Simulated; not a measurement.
**RbLi3Rh: what a guessed cell relaxes into**

Where does this trial cell of RbLi3Rh go when cell and atoms are let free?

Computed with an electronic-structure code (DFT PBE, scalar-relativistic, plane waves, PAW, unless a step's input says otherwise).

1 further run of the same task is left out (it didn't finish).

## (1) Starting point

It takes space group P6/mmm (No. 191, hexagonal). The conventional cell has a = 4.740 Å, b = 4.740 Å, c = 4.793 Å, α = 90.00°, β = 90.00°, γ = 120.00°. Rb (site symmetry 6/mmm) is surrounded by 6 Li at 2.37 Å and 2 Rh at 2.40 Å. Li (site symmetry mmm) has 4 Li at 2.37 Å and 2 Rb at 2.37 Å as nearest neighbours. Around Rh (site symmetry 6/mmm) lie 2 Rb at 2.40 Å.

As a file:

```
CELL_PARAMETERS angstrom
4.74021 0.00000 0.00000
-2.37010 4.10514 0.00000
0.00000 0.00000 4.79329
ATOMIC_POSITIONS crystal
Rb 0.00000 0.00000 0.50000
Li 0.50000 0.00000 0.50000
Li 0.00000 0.50000 0.50000
Li 0.50000 0.50000 0.50000
Rh 0.00000 0.00000 0.00000
```

The cell is invented: random cell by space group and Wyckoff sites (P6/mmm, No. 191). Its size is a rough estimate.

## (2) Probe: one point on a coarse mesh

The input, input.yaml:

```yaml
crystal:
  lattice:
    - [4.74020815, 0.0, 0.0]
    - [-2.37010408, 4.10514068, 0.0]
    - [0.0, 0.0, 4.79328763]
  atoms:
    - { symbol: Rb, position: [0.0, 0.0, 0.5] }
    - { symbol: Li, position: [0.5, 0.0, 0.5] }
    - { symbol: Li, position: [0.0, 0.5, 0.5] }
    - { symbol: Li, position: [0.5, 0.5, 0.5] }
    - { symbol: Rh, position: [0.0, 0.0, 0.0] }
basis:
  ecutwfc: 420
kpoints:
  mp_grid: { grid: [6, 6, 4] }
hamiltonian:
  xc: pbe
scf:
  occupations: { method: gaussian, width: 0.1 }
  lower_state_search: "off"
output:
  forces: true
  stress: true
  eigenvalues: true
```

Launch:

```console
$ dft run input.yaml --threads 1 --pin off --max-ram 2048MiB --backend cpu --events-out ev --progress --plain --runs-dir out
```

The log of the run (excerpt; [...] marks lines left out):

```text
[...]
SCF converged after 8 iterations
Free energy (F): -10275.005350 eV
[...]
E sigma→0 (E₀):  -10274.993952 eV
Entropy (-TS):   -0.022797 eV (-4.559 meV/atom)
Fermi energy:    6.687048 eV
[...]
--- Forces (eV/Å), atoms counted from 1 ---
  atom   1  Rb     0.00000000    -0.00000000     0.00000000
  atom   2  Li     0.00000000     0.00000000     0.00000000
  atom   3  Li     0.00000000    -0.00000000     0.00000000
  atom   4  Li     0.00000000    -0.00000000     0.00000000
  atom   5  Rh     0.00000000    -0.00000000     0.00000000
[...]
--- Stress (GPa, compression-positive) ---
       19.424867      -0.000000       0.000000
        0.000000      19.424867       0.000000
        0.000000       0.000000       4.585279
  P = ⅓ Tr σ = 14.4783 GPa (144.783 kbar)
--- Band table (eV; the first three rows and the last of 21) ---
  k-point 0: bands = ["-70.5584", "-40.9339", "-40.8031", "-40.8031", "-38.9413", "-38.3874", "-38.3874", "-22.5315", "-7.1200", "-7.1200", "-6.6053", "3.5323", "4.4516", "4.4516", "4.5699", "5.5798", "5.5798", "6.9194", "8.2947", "8.8032", "10.3928", "10.3928", "12.0543"]
[...]
```

Run time: 3.3 s. Hardware: 1 thread of Arm Neoverse V1, shared host; peak memory 0.35 GiB.

The probe gives pressure 14.5 GPa, largest force 0.00 eV/Å, gap on this mesh none (metal). A cheap, loose relaxation comes first.

## (3) Coarse relaxation

Changes to input.yaml since step 2:

```diff
@@ -24 +24,6 @@
   eigenvalues: true
+relax:
+  adjacent_minimum: "off"
+  f_tol: 0.04
+  max_steps: 70
+  cell: { stress_tol: 0.4 }
```

Launch:

```console
$ dft run input.yaml --threads 1 --pin off --max-ram 2048MiB --backend cpu --events-out ev --progress --plain --runs-dir out
```

The log of the run:

```text
Warning: RAYON_NUM_THREADS=1 ignored (pool sized by the plan → 1); use --threads N
Engine: dft, aarch64-unknown-linux-gnu
Pseudopotentials: kind: paw
Pseudopotential: Rb, paw, valence charge 9, recommended cutoff 420 eV (normal), Rb.paw
Pseudopotential: Li, paw, valence charge 3, recommended cutoff 420 eV (normal), Li.paw
Pseudopotential: Rh, paw, valence charge 17, recommended cutoff 420 eV (normal), Rh.paw
Functional definition: PBE
  parameter kappa = 0.804
  parameter beta = 0.06672455060314922
  exchange = pbe_x(kappa = kappa, mu = beta*pi^2/3)
  correlation = pbe_c(beta = beta)
Crystal: 5 atoms, lattice volume = 93.274 Å³
Basis set: ecut = 420 eV, 1799 PW (Γ), exchange–correlation on 64×64×72 points (8 copies of the dense FFT grid, shifted against one another)
Bands: 23, of which v1, the nominal top of the filled ones, is band 18 counted from 1 (17 counted from 0)
Symmetry: 24 space group operations
Space group: P6/mmm (ITA 191), of the structure as read, at distance tolerance 4.5e-5 Å
k-points: 21 of 144
Non-local potential: Rb, projectors of the file, l = 0: 3, l = 1: 2, l = 2: 2
Non-local potential: Li, projectors of the file, l = 0: 3, l = 1: 2, l = 2: 1
Non-local potential: Rh, projectors of the file, l = 0: 3, l = 1: 2, l = 2: 2, l = 3: 1
PAW form: soft (Blöchl's): semilocal exchange-correlation on the pseudo side does not see the compensation charge
PAW one-centre angular grid: Rb, 110 points (default); XC on 64 Gauss nodes
PAW one-centre angular grid: Li, 110 points (default); XC on 64 Gauss nodes
PAW one-centre angular grid: Rh, 590 points (default); XC on 64 Gauss nodes
Initial density: superposition of atomic densities (neutral atoms: chi_scale 0, normalization atom), corrected by the library's trained network
Initial wavefunctions: pseudopotential atomic-orbital guess
Functional: x = pbe(κ = 0.804, μ = 0.2195149727645171), c = pbe(β = 0.06672455060314922)
SCF iter   1: F=—  HF=-10275.155396 eV  |F-HF|=—  |Δ(HF+E_count)|=         —  Δρ=2.16e-2  dr2=5.05e-1  ethr=1.77e-3  ⟨swp⟩=6.2  Hψ=2468  notcnv=0
preconditioner: auto → Kerker (q_TF=auto, 2.317 Å⁻¹)  [metal: Δε(μ)=0.043 eV  Ē_g=7.807 eV  σ=0.100 eV  W_gap=0.23  n_scr=20 (ndim 8)  ℏωp=16.8 eV  f_vac=0.000  D(μ)=4.32/eV (n_scr^D=28)]
SCF iter   2: F=—  HF=-10275.063120 eV  |F-HF|=—  |Δ(HF+E_count)|=   9.23e-2  Δρ=1.09e-2  dr2=1.85e-1  ethr=1.44e-3  ⟨swp⟩=2.1  Hψ=704  notcnv=0  defer=8
SCF iter   3: F=—  HF=-10275.007589 eV  |F-HF|=—  |Δ(HF+E_count)|=   5.55e-2  Δρ=2.28e-3  dr2=8.17e-3  ethr=5.29e-4  ⟨swp⟩=3.0  Hψ=806  notcnv=0  defer=10
SCF iter   4: F=—  HF=-10275.005558 eV  |F-HF|=—  |Δ(HF+E_count)|=   2.03e-3  Δρ=8.38e-4  dr2=1.04e-3  ethr=2.33e-5  ⟨swp⟩=2.0  Hψ=611  notcnv=0  defer=11
SCF iter   5: F=—  HF=-10275.005437 eV  |F-HF|=—  |Δ(HF+E_count)|=   1.21e-4  Δρ=3.34e-4  dr2=2.44e-4  ethr=2.99e-6  ⟨swp⟩=1.5  Hψ=516  notcnv=0  defer=11
SCF iter   6: F=—  HF=-10275.005404 eV  |F-HF|=—  |Δ(HF+E_count)|=   3.27e-5  Δρ=1.16e-4  dr2=2.20e-5  ethr=6.98e-7  ⟨swp⟩=2.0  Hψ=557  notcnv=0  defer=11
SCF iter   7: F=—  HF=-10275.005350 eV  |F-HF|=—  |Δ(HF+E_count)|=   5.42e-5  Δρ=3.35e-5  dr2=9.71e-7  ethr=6.30e-8  ⟨swp⟩=2.0  Hψ=588  notcnv=0  defer=13
SCF iter   8: F=-10275.005350 eV  HF=-10275.005350 eV  |F-HF|=3.54e-8  |Δ(HF+E_count)|=   5.94e-7  Δρ=9.20e-6  dr2=6.76e-8  ethr=2.86e-10  ⟨swp⟩=7.8  Hψ=2558  notcnv=0
SCF 1 converged in 8 iterations: F = -10275.005350 eV  dr2 = 6.76e-8
relax step   1: F+E_penalty+E_count = -10275.00535042 eV  Δ(F+E_penalty+E_count) = +0.000e0 eV  max|allowed force component| = 3.234e-30 eV/Å  Δτ_max = 0.0000 Å  P = +14.478 GPa  Ω = 93.274 Å³  (8 SCF iters, dr2 threshold 1.00e-7 eV, accepted)
Crystal: 5 atoms, lattice volume = 103.713 Å³
Basis set: ecut = 420 eV, 2063 PW (Γ), exchange–correlation on 64×64×72 points (8 copies of the dense FFT grid, shifted against one another)
Initial density: handed on by an earlier stage of this run
Initial wavefunctions: those handed on with the density
SCF iter   1: F=—  HF=-10276.255983 eV  |F-HF|=—  |Δ(HF+E_count)|=         —  Δρ=2.69e-2  dr2=2.05e0  ethr=3.10e-3  ⟨swp⟩=6.2  Hψ=2341  notcnv=0
preconditioner: auto → Kerker (q_TF=auto, 2.276 Å⁻¹)  [metal: Δε(μ)=0.088 eV  Ē_g=7.563 eV  σ=0.100 eV  W_gap=0.44  n_scr=20 (ndim 8)  ℏωp=15.9 eV  f_vac=0.000  D(μ)=3.37/eV (n_scr^D=20)]
SCF iter   2: F=—  HF=-10276.047886 eV  |F-HF|=—  |Δ(HF+E_count)|=   2.08e-1  Δρ=8.42e-3  dr2=2.92e-1  ethr=3.10e-3  ⟨swp⟩=1.8  Hψ=670  notcnv=0
SCF iter   3: F=—  HF=-10276.008021 eV  |F-HF|=—  |Δ(HF+E_count)|=   3.99e-2  Δρ=2.74e-3  dr2=1.06e-2  ethr=8.35e-4  ⟨swp⟩=1.2  Hψ=477  notcnv=0  defer=7
SCF iter   4: F=—  HF=-10276.005229 eV  |F-HF|=—  |Δ(HF+E_count)|=   2.79e-3  Δρ=8.92e-4  dr2=2.48e-3  ethr=3.03e-5  ⟨swp⟩=2.2  Hψ=680  notcnv=0  defer=10
SCF iter   5: F=—  HF=-10276.004970 eV  |F-HF|=—  |Δ(HF+E_count)|=   2.59e-4  Δρ=3.68e-4  dr2=2.46e-4  ethr=7.10e-6  ⟨swp⟩=1.7  Hψ=493  notcnv=0  defer=10
SCF iter   6: F=—  HF=-10276.004925 eV  |F-HF|=—  |Δ(HF+E_count)|=   4.49e-5  Δρ=8.36e-5  dr2=1.89e-5  ethr=7.04e-7  ⟨swp⟩=2.2  Hψ=572  notcnv=0  defer=13
SCF iter   7: F=—  HF=-10276.004927 eV  |F-HF|=—  |Δ(HF+E_count)|=   1.98e-6  Δρ=4.24e-5  dr2=3.76e-6  ethr=5.39e-8  ⟨swp⟩=2.1  Hψ=589  notcnv=0  defer=13
SCF iter   8: F=—  HF=-10276.004927 eV  |F-HF|=—  |Δ(HF+E_count)|=   2.33e-7  Δρ=2.70e-5  dr2=1.21e-6  ethr=1.08e-8  ⟨swp⟩=2.0  Hψ=605  notcnv=0  defer=13
SCF iter   9: F=-10276.004927 eV  HF=-10276.004927 eV  |F-HF|=1.75e-9  |Δ(HF+E_count)|=   5.89e-8  Δρ=3.68e-6  dr2=1.59e-8  ethr=1.43e-9  ⟨swp⟩=8.0  Hψ=1942  notcnv=0
SCF 2 converged in 9 iterations: F = -10276.004927 eV  dr2 = 1.59e-8
relax step   2: F+E_penalty+E_count = -10276.00492679 eV  Δ(F+E_penalty+E_count) = -9.996e-1 eV  max|allowed force component| = 1.515e-29 eV/Å  Δτ_max = 0.0000 Å  P = +10.299 GPa  Ω = 103.713 Å³  energy of the carried Pulay correction = -1.011e-3 eV  (9 SCF iters, dr2 threshold 5.00e-7 eV, accepted)
Crystal: 5 atoms, lattice volume = 114.188 Å³
Basis set: ecut = 420 eV, 2183 PW (Γ), exchange–correlation on 64×64×72 points (8 copies of the dense FFT grid, shifted against one another)
SCF iter   1: F=—  HF=-10276.973731 eV  |F-HF|=—  |Δ(HF+E_count)|=         —  Δρ=2.21e-2  dr2=1.59e0  ethr=3.10e-3  ⟨swp⟩=6.6  Hψ=2397  notcnv=0
preconditioner: auto → Kerker (q_TF=auto, 2.240 Å⁻¹)  [metal: Δε(μ)=0.090 eV  Ē_g=7.292 eV  σ=0.100 eV  W_gap=0.48  n_scr=20 (ndim 8)  ℏωp=15.1 eV  f_vac=0.000  D(μ)=2.44/eV (n_scr^D=20)]
SCF iter   2: F=—  HF=-10276.814957 eV  |F-HF|=—  |Δ(HF+E_count)|=   1.59e-1  Δρ=7.65e-3  dr2=2.74e-1  ethr=3.10e-3  ⟨swp⟩=1.5  Hψ=661  notcnv=0  defer=1
SCF iter   3: F=—  HF=-10276.778569 eV  |F-HF|=—  |Δ(HF+E_count)|=   3.64e-2  Δρ=2.48e-3  dr2=6.56e-3  ethr=7.82e-4  ⟨swp⟩=1.4  Hψ=490  notcnv=0  defer=7
SCF iter   4: F=—  HF=-10276.777325 eV  |F-HF|=—  |Δ(HF+E_count)|=   1.24e-3  Δρ=1.07e-3  dr2=3.51e-3  ethr=1.87e-5  ⟨swp⟩=2.2  Hψ=679  notcnv=0  defer=11
SCF iter   5: F=—  HF=-10276.777011 eV  |F-HF|=—  |Δ(HF+E_count)|=   3.13e-4  Δρ=3.89e-4  dr2=2.67e-4  ethr=1.00e-5  ⟨swp⟩=1.2  Hψ=477  notcnv=0  defer=11
SCF iter   6: F=—  HF=-10276.777009 eV  |F-HF|=—  |Δ(HF+E_count)|=   1.87e-6  Δρ=9.25e-5  dr2=1.90e-5  ethr=7.64e-7  ⟨swp⟩=2.0  Hψ=592  notcnv=0  defer=14
SCF iter   7: F=—  HF=-10276.777012 eV  |F-HF|=—  |Δ(HF+E_count)|=   3.31e-6  Δρ=4.89e-5  dr2=6.43e-6  ethr=5.43e-8  ⟨swp⟩=2.1  Hψ=776  notcnv=0  defer=14
SCF iter   8: F=—  HF=-10276.777012 eV  |F-HF|=—  |Δ(HF+E_count)|=   3.00e-7  Δρ=1.35e-5  dr2=5.11e-7  ethr=1.84e-8  ⟨swp⟩=1.7  Hψ=583  notcnv=0  defer=14
SCF iter   9: F=-10276.777012 eV  HF=-10276.777012 eV  |F-HF|=7.50e-8  |Δ(HF+E_count)|=   4.93e-8  Δρ=6.60e-6  dr2=1.14e-7  ethr=1.43e-9  ⟨swp⟩=7.9  Hψ=2042  notcnv=0
SCF 3 converged in 9 iterations: F = -10276.777012 eV  dr2 = 1.14e-7
relax step   3: F+E_penalty+E_count = -10276.77701216 eV  Δ(F+E_penalty+E_count) = -7.721e-1 eV  max|allowed force component| = 7.994e-30 eV/Å  Δτ_max = 0.0000 Å  P = +7.512 GPa  Ω = 114.188 Å³  energy of the carried Pulay correction = -1.884e-3 eV  (9 SCF iters, dr2 threshold 5.00e-7 eV, accepted)
[... from here on, the SCF cycles and remarks between the steps are left out ...]
relax step   4: F+E_penalty+E_count = -10277.36627781 eV  Δ(F+E_penalty+E_count) = -5.893e-1 eV  max|allowed force component| = 7.938e-30 eV/Å  Δτ_max = 0.0000 Å  P = +5.310 GPa  Ω = 125.066 Å³  energy of the carried Pulay correction = -2.680e-3 eV  (7 SCF iters, dr2 threshold 5.00e-7 eV, accepted)
relax step   5: F+E_penalty+E_count = -10277.76508729 eV  Δ(F+E_penalty+E_count) = -3.988e-1 eV  max|allowed force component| = 7.258e-30 eV/Å  Δτ_max = 0.0000 Å  P = +2.914 GPa  Ω = 136.818 Å³  energy of the carried Pulay correction = -3.455e-3 eV  (7 SCF iters, dr2 threshold 5.00e-7 eV, accepted)
relax step   6: F+E_penalty+E_count = -10277.93397054 eV  Δ(F+E_penalty+E_count) = -1.689e-1 eV  max|allowed force component| = 1.441e-29 eV/Å  Δτ_max = 0.0000 Å  P = +0.297 GPa  Ω = 148.904 Å³  energy of the carried Pulay correction = -4.148e-3 eV  (8 SCF iters, dr2 threshold 5.00e-7 eV, accepted)
relax step   7: F+E_penalty+E_count = -10277.93649366 eV  Δ(F+E_penalty+E_count) = -2.523e-3 eV  max|allowed force component| = 4.418e-30 eV/Å  Δτ_max = 0.0000 Å  P = -0.069 GPa  Ω = 150.461 Å³  energy of the carried Pulay correction = -4.219e-3 eV  (6 SCF iters, dr2 threshold 5.00e-7 eV, accepted)
relax step   8: F+E_penalty+E_count = -10278.23202870 eV  Δ(F+E_penalty+E_count) = -2.955e-1 eV  max|allowed force component| = 4.917e-30 eV/Å  Δτ_max = 0.0000 Å  P = +2.554 GPa  Ω = 150.461 Å³  stress off target by 3.55e0 GPa  SCF on the basis re-selected at this cell (its energy is not comparable with the rows above)  (8 SCF iters)
relax step   9: F+E_penalty+E_count = -10278.42620351 eV  Δ(F+E_penalty+E_count) = -1.942e-1 eV  max|allowed force component| = 3.155e-30 eV/Å  Δτ_max = 0.0000 Å  P = +1.686 GPa  Ω = 161.744 Å³  energy of the carried Pulay correction = -7.829e-4 eV  (7 SCF iters, dr2 threshold 5.00e-7 eV, accepted)
relax step  10: F+E_penalty+E_count = -10278.55885871 eV  Δ(F+E_penalty+E_count) = -1.327e-1 eV  max|allowed force component| = 6.391e-30 eV/Å  Δτ_max = 0.0000 Å  P = +0.807 GPa  Ω = 175.592 Å³  energy of the carried Pulay correction = -2.348e-3 eV  (8 SCF iters, dr2 threshold 5.00e-7 eV, accepted)
relax step  11: F+E_penalty+E_count = -10278.61038412 eV  Δ(F+E_penalty+E_count) = -5.153e-2 eV  max|allowed force component| = 2.719e-29 eV/Å  Δτ_max = 0.0000 Å  P = +0.116 GPa  Ω = 189.579 Å³  energy of the carried Pulay correction = -3.831e-3 eV  (8 SCF iters, dr2 threshold 5.00e-7 eV, accepted)
Basis set: ecut = 420 eV, 3689 PW (Γ), exchange–correlation on 90×90×72 points (8 copies of the dense FFT grid, shifted against one another)
iter 1 solved again at ethr=3.10e-6 eV; its pass at ethr=3.10e-3 eV (dr2=1.09e-3 eV) is discarded
SCF iter   1: F=—  HF=-10278.580410 eV  |F-HF|=—  |Δ(HF+E_count)|=         —  Δρ=1.13e-3  dr2=8.22e-4  ethr=3.10e-6  ⟨swp⟩=3.0  Hψ=3515  notcnv=0
preconditioner: auto → LDOS  [metal: Δε(μ)=0.012 eV  Ē_g=2.523 eV  σ=0.100 eV  W_gap=0.07  n_scr=26 (ndim 8)  ℏωp=9.7 eV  f_vac=0.031  D(μ)=2.35/eV (n_scr^D=8)  β→1.0]
SCF iter   2: F=—  HF=-10278.618421 eV  |F-HF|=—  |Δ(HF+E_count)|=   3.80e-2  Δρ=8.93e-4  dr2=2.93e-3  ethr=2.35e-6  ⟨swp⟩=2.8  Hψ=791  notcnv=0  recentre
SCF iter   3: F=—  HF=-10278.611381 eV  |F-HF|=—  |Δ(HF+E_count)|=   7.04e-3  Δρ=4.50e-4  dr2=1.58e-5  ethr=2.35e-6  ⟨swp⟩=2.0  Hψ=614  notcnv=0
SCF iter   4: F=—  HF=-10278.617929 eV  |F-HF|=—  |Δ(HF+E_count)|=   6.55e-3  Δρ=1.16e-4  dr2=2.73e-5  ethr=4.52e-8  ⟨swp⟩=2.0  Hψ=838  notcnv=0
SCF iter   5: F=—  HF=-10278.618181 eV  |F-HF|=—  |Δ(HF+E_count)|=   2.52e-4  Δρ=1.21e-5  dr2=8.39e-7  ethr=4.52e-8  ⟨swp⟩=2.0  Hψ=616  notcnv=0
SCF iter   6: F=—  HF=-10278.618138 eV  |F-HF|=—  |Δ(HF+E_count)|=   4.33e-5  Δρ=1.08e-5  dr2=5.53e-7  ethr=2.40e-9  ⟨swp⟩=1.0  Hψ=483  notcnv=0
SCF iter   7: F=—  HF=-10278.618138 eV  |F-HF|=—  |Δ(HF+E_count)|=   2.22e-8  Δρ=3.20e-6  dr2=4.95e-8  ethr=1.58e-9  ⟨swp⟩=1.0  Hψ=483  notcnv=0
SCF iter   8: F=-10278.618138 eV  HF=-10278.618138 eV  |F-HF|=3.53e-10  |Δ(HF+E_count)|=   3.60e-9  Δρ=6.10e-7  dr2=7.62e-10  ethr=9.14e-12  ⟨swp⟩=4.0  Hψ=1773  notcnv=0
SCF 12 converged in 8 iterations: F = -10278.618138 eV  dr2 = 7.62e-10
relax step  12: F+E_penalty+E_count = -10278.61813784 eV  Δ(F+E_penalty+E_count) = -7.754e-3 eV  max|allowed force component| = 1.183e-29 eV/Å  Δτ_max = 0.0000 Å  P = +0.196 GPa  Ω = 189.579 Å³  stress off target by 3.00e-1 GPa  SCF on the basis re-selected at this cell (its energy is not comparable with the rows above)  (8 SCF iters)
basis re-selected at this cell: Δ(F+E_penalty+E_count) = -7.754e-3 eV, ΔP = +0.080 GPa vs the last step (what re-selecting the basis moved, of the pressure what is left beyond the Pulay correction that the steps carried, after the strain that the cell walked since its last selection, with what the two solves' SCF thresholds leave and, on support functions, any second-order correction that the steps lacked; it is no measure of the basis error at this ecutwfc). The dense FFT grid was sized anew with the basis: this SCF ran on 45×45×36 points, the steps before it on 40×40×36, so part of this shift can come from that change (see relax.cell in the input reference). This SCF's stress stands 3.00e-1 GPa from its target on what of the cell is left free (relax.cell.stress_tol is 4.00e-1 GPa) and its largest allowed force component is 1.18e-29 eV/Å (relax.f_tol is 4.00e-2 eV/Å): within both
SCF converged after 8 iterations
Free energy (F): -10278.618138 eV
Harris-Foulkes:  -10278.618138 eV  (|F-HF|=3.53e-10)
Internal energy: -10278.606412 eV  (E = F + TS)
E sigma→0 (E₀):  -10278.612275 eV
Entropy (-TS):   -0.011726 eV (-2.345 meV/atom)
Fermi energy:    1.929045 eV
--- Per-component energies (eV) ---
  E_band       = -779.074491
  E_kinetic    = 834.777149
  E_local      = -5288.241504  (includes V_loc(G=0)·N_el)
  E_nonlocal   = 436.435780
  E_hartree    = 2019.947938
  E_xc         = -378.921005
  E_vxc        = -449.275592  (∫ρ·V_xc dr)
  E_paw        = -6272.230934  (= ΣΔE_a)
  E_vpaw       = -352.668636  (= ΣTr[D̂ρ^β])
  E_aug_tail   = 0.000945  (compensation charges beyond the density's cutoff)
  E_ewald      = -1630.374781
  E_smearing   = -0.011726  (= −TS)
  E_closure    = -0.000000  (closes the sum)
  Σ components = -10278.618138   (vs F -10278.618138, Δ=0.00e0)
--- Forces (eV/Å), atoms counted from 1 ---
  atom   1  Rb     0.00000000     0.00000000     0.00000000
  atom   2  Li     0.00000000     0.00000000     0.00000000
  atom   3  Li    -0.00000000     0.00000000     0.00000000
  atom   4  Li    -0.00000000    -0.00000000     0.00000000
  atom   5  Rh     0.00000000    -0.00000000     0.00000000
  max |Σ_I F_I| component: 3.94e-30 eV/Å
--- Stress (GPa, compression-positive) ---
        0.299846       0.000000       0.000000
       -0.000000       0.299846       0.000000
        0.000000       0.000000      -0.012985
  P = ⅓ Tr σ = 0.1956 GPa (1.956 kbar)
--- Band table (eV; the first three rows and the last of 21) ---
  k-point 0: bands = ["-74.6064", "-45.9749", "-45.9715", "-45.9715", "-42.8427", "-42.5136", "-42.5136", "-25.7843", "-10.0963", "-9.9530", "-9.9530", "-0.4998", "0.6058", "0.6058", "0.6062", "1.3503", "1.3503", "2.4562", "3.3895", "3.6884", "3.6884", "4.2294", "4.2294"]
  k-point 1: bands = ["-74.6064", "-45.9749", "-45.9715", "-45.9715", "-42.8440", "-42.5136", "-42.5136", "-25.7553", "-10.4007", "-9.9718", "-9.9718", "-0.1749", "0.9025", "0.9025", "1.3582", "1.4085", "1.4085", "2.6150", "2.6453", "3.8613", "3.8613", "4.3118", "4.3118"]
  k-point 2: bands = ["-74.6064", "-45.9749", "-45.9715", "-45.9715", "-42.8453", "-42.5135", "-42.5135", "-25.7259", "-10.6803", "-9.9903", "-9.9903", "0.6540", "0.7707", "1.2657", "1.2657", "1.4698", "1.4698", "2.8047", "2.9521", "4.3745", "4.3745", "4.4394", "4.4394"]
  k-point 20: bands = ["-74.6064", "-45.9732", "-45.9732", "-45.9715", "-42.8453", "-42.5135", "-42.5135", "-25.7260", "-10.6795", "-9.9888", "-9.9888", "1.1747", "1.1747", "1.3620", "1.4740", "1.4740", "1.9621", "1.9621", "2.2549", "2.6363", "2.6363", "3.9410", "4.7191"]
--- Relaxed structure (10 steps of the walk, 10 accepted, 2 SCFs on fresh bases) ---
  F+E_penalty+E_count = -10278.61813784 eV   max|allowed force component| = 1.183e-29 eV/Å   (the final SCF, on the basis selected at the relaxed cell)
  cell:  # Å, volume = 189.5788 Å³
    - [6.599164952440104, 4.018842187267207e-9, 2.354878223812866e-26]
    - [-3.299582479700471, 5.715044490567635, 3.348781540848341e-17]
    - [1.574179999788183e-32, 3.910139602471138e-17, 5.02667916002926]
  atoms:
    - { symbol: Rb, position: [-3.851859888774472e-34, 3.851859888774472e-34, 0.5] }
    - { symbol: Li, position: [0.49999999999999994, 1.830612474395804e-26, 0.5] }
    - { symbol: Li, position: [-1.7104589525393179e-18, 0.5000000000000001, 0.5] }
    - { symbol: Li, position: [0.4999999999999999, 0.49999999999999994, 0.5] }
    - { symbol: Rh, position: [-1.508425162873155e-35, 4.420279991929514e-35, -1.3079338625847357e-39] }
```

Wall time 51 s (1 thread of Arm Neoverse V1, shared host); peak memory 0.44 GiB.

Step by step:

```
step  E - E(step 1) (eV/cell)  largest force component (eV/Å)  pressure (GPa)  volume (Å³)
   1                   0.0000                          0.0000           14.48        93.27
   2                  -0.9996                          0.0000           10.30       103.71
   3                  -1.7717                          0.0000            7.51       114.19
   4                  -2.3609                          0.0000            5.31       125.07
   5                  -2.7597                          0.0000            2.91       136.82
   6                  -2.9286                          0.0000            0.30       148.90
   7                  -2.9311                          0.0000           -0.07       150.46
   8                  -3.2267                          0.0000            2.55       150.46
   9                  -3.4209                          0.0000            1.69       161.74
  10                  -3.5535                          0.0000            0.81       175.59
  11                  -3.6050                          0.0000            0.12       189.58
  12                  -3.6128                          0.0000            0.20       189.58
```

Step 1 is the start. Steps 8, 12 each repeat the geometry before them on a plane-wave basis chosen anew, so the energy can jump there without any move.

|  | before | after | change |
| --- | --- | --- | --- |
| a (Å) | 4.740 | 6.599 | +39.2 % |
| b (Å) | 4.740 | 6.599 | +39.2 % |
| c (Å) | 4.793 | 5.027 | +4.9 % |
| volume (Å³/atom) | 18.65 | 37.92 | +103.3 % |
| shortest distance (Å) | 2.370 | 2.513 | +6.0 % |
| space group (0.01 Å) | P6/mmm | P6/mmm | same |

The run keeps the 24 symmetry operations of the start, so it could not have lowered the symmetry.

(Part 1 of 2 ends here.)
